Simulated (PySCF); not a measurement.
# NiBr₄: ligand-field states, part 2 of 2

PySCF 2.14.0. Atoms count from 0. Earlier steps stand in the parts before.

## 5. Ligand-field states: state-averaged CASSCF (bond length × 1.04)

Job settings and geometry (Å):

```
{"job": {"kind": "lf", "basis": {"metal": "x2c-TZVPall", "ligand": "x2c-SVPall"}, "nevpt": true, "reuse": true}, "charge": 0, "metal": "Ni", "open_shell": "d6"}
Ni     0.000000     0.000000     0.000000
Br     1.332986     1.332986     1.332987
Br    -1.332986    -1.332986     1.332987
Br    -1.332986     1.332986    -1.332987
Br     1.332986    -1.332986    -1.332987
```

Method: state-averaged CASSCF of the metal d shell, SC-NEVPT2 on the averaged canonical orbitals, state-interaction spin-orbit coupling.

The log of the run:

```text
basis functions 176, electrons 168, active (6e, 5o)
start from the orbitals of the previous structure
stage 1: DIIS on the effective Fock matrix, level shift 0.30
cycle   1  E = -11929.9624215701  dE = -1.193e+04  max|g| = 5.785e+00
cycle   2  E = -11934.2195515286  dE = -4.257e+00  max|g| = 5.236e-01
cycle   3  E = -11934.6481050659  dE = -4.286e-01  max|g| = 3.430e-01
cycle   4  E = -11934.2712570080  dE =  3.768e-01  max|g| = 1.900e-01
cycle   5  E = -11934.2867810333  dE = -1.552e-02  max|g| = 2.075e-01
cycle   6  E = -11934.2911034069  dE = -4.322e-03  max|g| = 1.008e-01
cycle   7  E = -11934.2877514008  dE =  3.352e-03  max|g| = 1.152e-01
cycle   8  E = -11934.2980206967  dE = -1.027e-02  max|g| = 9.051e-02
cycle   9  E = -11934.2841422003  dE =  1.388e-02  max|g| = 1.280e-01
cycle  10  E = -11934.1627026828  dE =  1.214e-01  max|g| = 3.150e-01
...
cycle  33  E = -11934.8217784385  dE = -7.275e-03  max|g| = 3.256e-02
cycle  34  E = -11934.8238523331  dE = -2.074e-03  max|g| = 1.056e-02
cycle  36  E = -11934.8241196022  dE = -2.673e-04  max|g| = 8.795e-03
cycle  38  E = -11934.8242570109  dE = -1.374e-04  max|g| = 7.322e-03
cycle  39  E = -11934.8243944003  dE = -1.374e-04  max|g| = 6.149e-03
cycle  40  E = -11934.8244287616  dE = -3.436e-05  max|g| = 1.255e-03
cycle  41  E = -11934.8244332146  dE = -4.453e-06  max|g| = 4.568e-04
cycle  42  E = -11934.8244339645  dE = -7.500e-07  max|g| = 3.095e-04
cycle  43  E = -11934.8244341808  dE = -2.163e-07  max|g| = 6.081e-05
cycle  44  E = -11934.8244341892  dE = -8.335e-09  max|g| = 1.093e-05
cycle  45  E = -11934.8244341896  dE = -4.729e-10  max|g| = 5.035e-06
converged average energy = -11934.8244341896

 mult deg   label        CASSCF/cm-1   NEVPT2/cm-1
   1   3   1T2                 0.0           0.0
   3   3   3T2             -9249.8        8705.0
   1   3   1T1             -9886.6       23448.1
   3   3   3T1            -12645.8       30651.9
   3   3   3T1            -31645.9       39446.8
   1   1   1A1            -18073.0       46510.5
   1   3   1T2            -21990.6       46523.8
   1   2   1E             -20238.3       46813.2
   1   2   1E             -31010.5       54652.2
   5   2   5E             -61684.1       54657.0
   3   3   3T1            -52502.5       59386.4
   1   1   1A1              4265.7       61597.2
   3   1   3A1            -46041.2       61657.3
   3   3   3T2            -51863.9       61859.6
   3   3   3T1            -21663.6       63754.8
   1   3   1T2            -47656.5       65147.6
   3   1   3A2            -48573.6       65225.6
   3   2   3E             -42891.2       65343.0
   1   2   1E             -42100.7       66121.0
   3   2   3E             -49734.7       66278.4
   1   3   1T1            -45683.8       66672.4
   1   3   1T2             -8372.3       67181.7
   1   1   1A2            -44180.5       68426.0
   3   3   3T1            -36011.6       68710.8
   3   2   3E             -52472.7       69547.9
   1   3   1T2            -38925.4       69890.0
   5   3   5T2            -61207.2       70922.5
   3   3   3T1            -49209.8       71844.2
   3   1   3A2            -32441.0       71870.2
   3   3   3T2            -49637.4       73528.6
   1   3   1T1            -36781.1       73983.2
   1   1   1A1            -41199.8       74092.6
   1   1   1A1            -37993.7       75467.5
   3   3   3T2            -41475.4       75509.4
   3   3   3T2            -39338.9       76811.2
   1   3   1T2            -44147.7       77031.0
   1   3   1T2            -30047.7       77820.8
   3   3   3T1            -43366.8       80968.7
   1   1   1A2            -34940.2       82329.1
   1   3   1T1            -28527.6       82718.7
   1   2   1E             -39878.5       85277.9
   1   2   1E             -12800.9       87895.6
   1   1   1A1             46707.5      463507.7

spin-orbit levels / cm-1
      0.00  x3  1T2 1.00
   8233.23  x1  3T2 1.00
   8475.04  x3  3T2 1.00
   8933.87  x3  3T2 1.00
   8943.43  x2  3T2 1.00
  23470.30  x3  1T1 1.00
  30231.76  x1  3T1 1.00
  30468.81  x3  3T1 1.00
  30882.03  x3  3T1 1.00
  30884.60  x2  3T1 1.00
  38998.30  x1  3T1 0.97
  39323.36  x3  3T1 1.00
  39564.33  x2  3T1 1.00
  39568.45  x3  3T1 1.00
  46523.69  x3  1T2 1.00
  46702.08  x1  1A1 0.98
  46806.83  x2  1E 1.00
  54586.34  x2  5E 0.56 1E 0.44
  54593.64  x1  5E 0.99
  54605.92  x3  5E 0.99
  54625.50  x3  5E 1.00
  54635.15  x1  5E 1.00
  54654.53  x2  1E 0.56 5E 0.44
  58878.77  x1  3T1 0.96
  59132.34  x3  3T1 0.99
  59577.85  x3  3T1 0.99
  59594.63  x2  3T1 0.99
```

Run time: 34 s. Hardware: 1 thread of Arm Neoverse V2, shared host; peak memory 0.54 GiB.

Warnings kept with the result: an active orbital is not mainly the metal shell.

An active orbital is only 40 % metal, under the run's own bar for a metal shell, so levels, ζ, ground spin and magnetism of this run may not be those of the metal's shell and are not read here.

## 6. Ligand-field states: state-averaged CASSCF (bond length × 1.08)

Job settings and geometry (Å):

```
{"job": {"kind": "lf", "basis": {"metal": "x2c-TZVPall", "ligand": "x2c-SVPall"}, "nevpt": true, "reuse": true}, "charge": 0, "metal": "Ni", "open_shell": "d6"}
Ni     0.000000     0.000000     0.000000
Br     1.384255     1.384255     1.384255
Br    -1.384255    -1.384255     1.384255
Br    -1.384255     1.384255    -1.384255
Br     1.384255    -1.384255    -1.384255
```

Level: state-averaged CASSCF of the metal d shell, SC-NEVPT2 on the averaged canonical orbitals, state-interaction spin-orbit coupling.

The log of the run:

```text
basis functions 176, electrons 168, active (6e, 5o)
start from the orbitals of the previous structure
stage 1: DIIS on the effective Fock matrix, level shift 0.30
cycle   1  E = -11933.9997764797  dE = -1.193e+04  max|g| = 2.361e+00
cycle   2  E = -11934.3831431302  dE = -3.834e-01  max|g| = 1.850e-01
cycle   3  E = -11934.1467027108  dE =  2.364e-01  max|g| = 5.259e-01
cycle   4  E = -11934.7654555251  dE = -6.188e-01  max|g| = 1.355e-01
cycle   5  E = -11934.5145155955  dE =  2.509e-01  max|g| = 5.828e-01
cycle   6  E = -11933.3855863095  dE =  1.129e+00  max|g| = 1.301e+00
cycle   7  E = -11932.7397686959  dE =  6.458e-01  max|g| = 1.654e+00
cycle   8  E = -11932.6195350645  dE =  1.202e-01  max|g| = 1.706e+00
cycle   9  E = -11932.5978230526  dE =  2.171e-02  max|g| = 1.693e+00
cycle  10  E = -11932.5801859305  dE =  1.764e-02  max|g| = 1.685e+00
cycle  11  E = -11932.5557533926  dE =  2.443e-02  max|g| = 1.683e+00
cycle  12  E = -11932.5908758909  dE = -3.512e-02  max|g| = 1.651e+00
cycle  13  E = -11932.6821461045  dE = -9.127e-02  max|g| = 1.592e+00
cycle  14  E = -11933.1043072187  dE = -4.222e-01  max|g| = 1.326e+00
cycle  15  E = -11933.4659318110  dE = -3.616e-01  max|g| = 1.155e+00
stage 2: quasi-Newton rotations from the point of smallest gradient
cycle  18  E = -11934.7751928918  dE = -9.737e-03  max|g| = 1.591e-01
cycle  19  E = -11934.7963013685  dE = -2.111e-02  max|g| = 1.348e-01
cycle  20  E = -11934.8033490616  dE = -7.048e-03  max|g| = 3.282e-02
cycle  21  E = -11934.8076326798  dE = -4.284e-03  max|g| = 2.796e-02
cycle  22  E = -11934.8104482467  dE = -2.816e-03  max|g| = 8.156e-02
cycle  23  E = -11934.8122976961  dE = -1.849e-03  max|g| = 2.171e-02
cycle  24  E = -11934.8129778067  dE = -6.801e-04  max|g| = 6.765e-03
cycle  25  E = -11934.8131820473  dE = -2.042e-04  max|g| = 5.118e-03
cycle  26  E = -11934.8131983005  dE = -1.625e-05  max|g| = 1.758e-03
cycle  27  E = -11934.8132023025  dE = -4.002e-06  max|g| = 6.644e-04
cycle  28  E = -11934.8132026392  dE = -3.368e-07  max|g| = 3.325e-04
cycle  29  E = -11934.8132027086  dE = -6.933e-08  max|g| = 4.082e-05
cycle  30  E = -11934.8132027116  dE = -3.060e-09  max|g| = 1.684e-05
cycle  31  E = -11934.8132027120  dE = -4.056e-10  max|g| = 1.021e-05
cycle  32  E = -11934.8132027117  dE =  3.092e-10  max|g| = 2.154e-05
cycle  33  E = -11934.8132027122  dE = -4.857e-10  max|g| = 1.322e-06
converged average energy = -11934.8132027122

 mult deg   label        CASSCF/cm-1   NEVPT2/cm-1
   3   3   3T1                 0.0           0.0
   1   3   1T1              2922.0        9899.1
   3   3   3T1             -4734.5      188628.9
   1   2   1E              -1613.7      192117.2
   1   3   1T2              7355.7      196042.2
   1   1   1A1             19086.3      212142.5
   5   2   5E             -55517.5      254079.3
   3   3   3T1            -46394.9      258515.4
   3   3   3T2            -45438.2      259920.4
   3   1   3A1            -38303.8      260357.6
   3   2   3E             -36148.5      262673.8
   3   2   3E             -44757.0      263557.9
   1   3   1T1            -39946.0      265261.6
   1   3   1T2            -41527.9      265875.0
   3   1   3A2            -42258.5      265877.6
   3   3   3T2            -33456.6      267067.3
   1   2   1E             -34764.6      267413.7
   1   1   1A1             -4855.4      267737.8
   3   1   3A2            -28385.9      267891.7
   3   2   3E             -50532.0      268453.7
   1   1   1A1            -30983.5      268780.4
   3   3   3T1            -30287.5      268813.3
   5   3   5T2            -58646.1      269517.2
   3   3   3T1            -45034.6      270866.6
   1   3   1T2            -43329.6      271281.0
   3   3   3T2            -48281.0      271300.1
   1   1   1A2            -37989.8      271732.0
   1   3   1T1            -31299.8      273826.9
   1   3   1T2            -32275.4      275235.0
   1   1   1A2            -31062.0      275956.1
   1   3   1T2            -24306.3      279836.6
   1   3   1T2            -10181.5      280186.1
   1   3   1T1            -23577.0      280335.7
   1   1   1A1            -36913.0      281839.3
   3   3   3T2            -37268.1      282116.1
   1   2   1E             -23261.5      282454.8
   3   3   3T1            -39036.4      282518.3
   1   2   1E             -36494.3      284262.9
   1   2   1E              -9872.3      284793.4
   3   3   3T1            -21605.4      284896.0
   1   1   1A1             82573.1      590179.1
   3   3   3T2              3314.2     1603054.4
   1   3   1T2             11566.4     3675093.2

spin-orbit levels / cm-1
      0.00  x1  3T1 1.00
    217.20  x3  3T1 1.00
    672.06  x2  3T1 1.00
    672.34  x3  3T1 1.00
  10355.93  x3  1T1 1.00
 188271.15  x1  3T1 1.00
 188707.68  x3  3T1 1.00
 189355.47  x2  3T1 0.97
 189409.13  x3  3T1 1.00
 192647.04  x2  1E 0.97
 196516.69  x3  1T2 1.00
 212652.42  x1  1A1 1.00
 254463.71  x1  5E 0.99
 254465.70  x3  5E 0.99
 254467.23  x1  5E 0.99
 254467.54  x2  5E 0.99
 254467.56  x3  5E 0.99
 258558.45  x1  3T1 0.99
 258721.89  x3  3T1 0.98
 259116.74  x3  3T1 1.00
 259117.11  x2  3T1 1.00
 260058.45  x3  3T2 0.99
 260061.56  x2  3T2 0.99
 260597.56  x3  3T2 0.99
 260776.07  x3  3A1 0.99
 260870.10  x1  3T2 0.99
 263055.55  x3  3E 0.98
```

It took 27 s on 1 thread of Arm Neoverse V2, shared host; peak memory 0.53 GiB.

Warnings kept with the result: an active orbital is not mainly the metal shell.

An active orbital is only 36 % metal, under the run's own bar for a metal shell, so levels, ζ, ground spin and magnetism of this run may not be those of the metal's shell and are not read here.

## 7. Summary of results

The summary covers parts 1 to 2.

| quantity | value |
| --- | --- |
| ligand-field states | no level gives a usable value |

**Reading.** Steps 2, 3, 4, 5, 6 are set aside: its active space failed the test for the metal's shell.
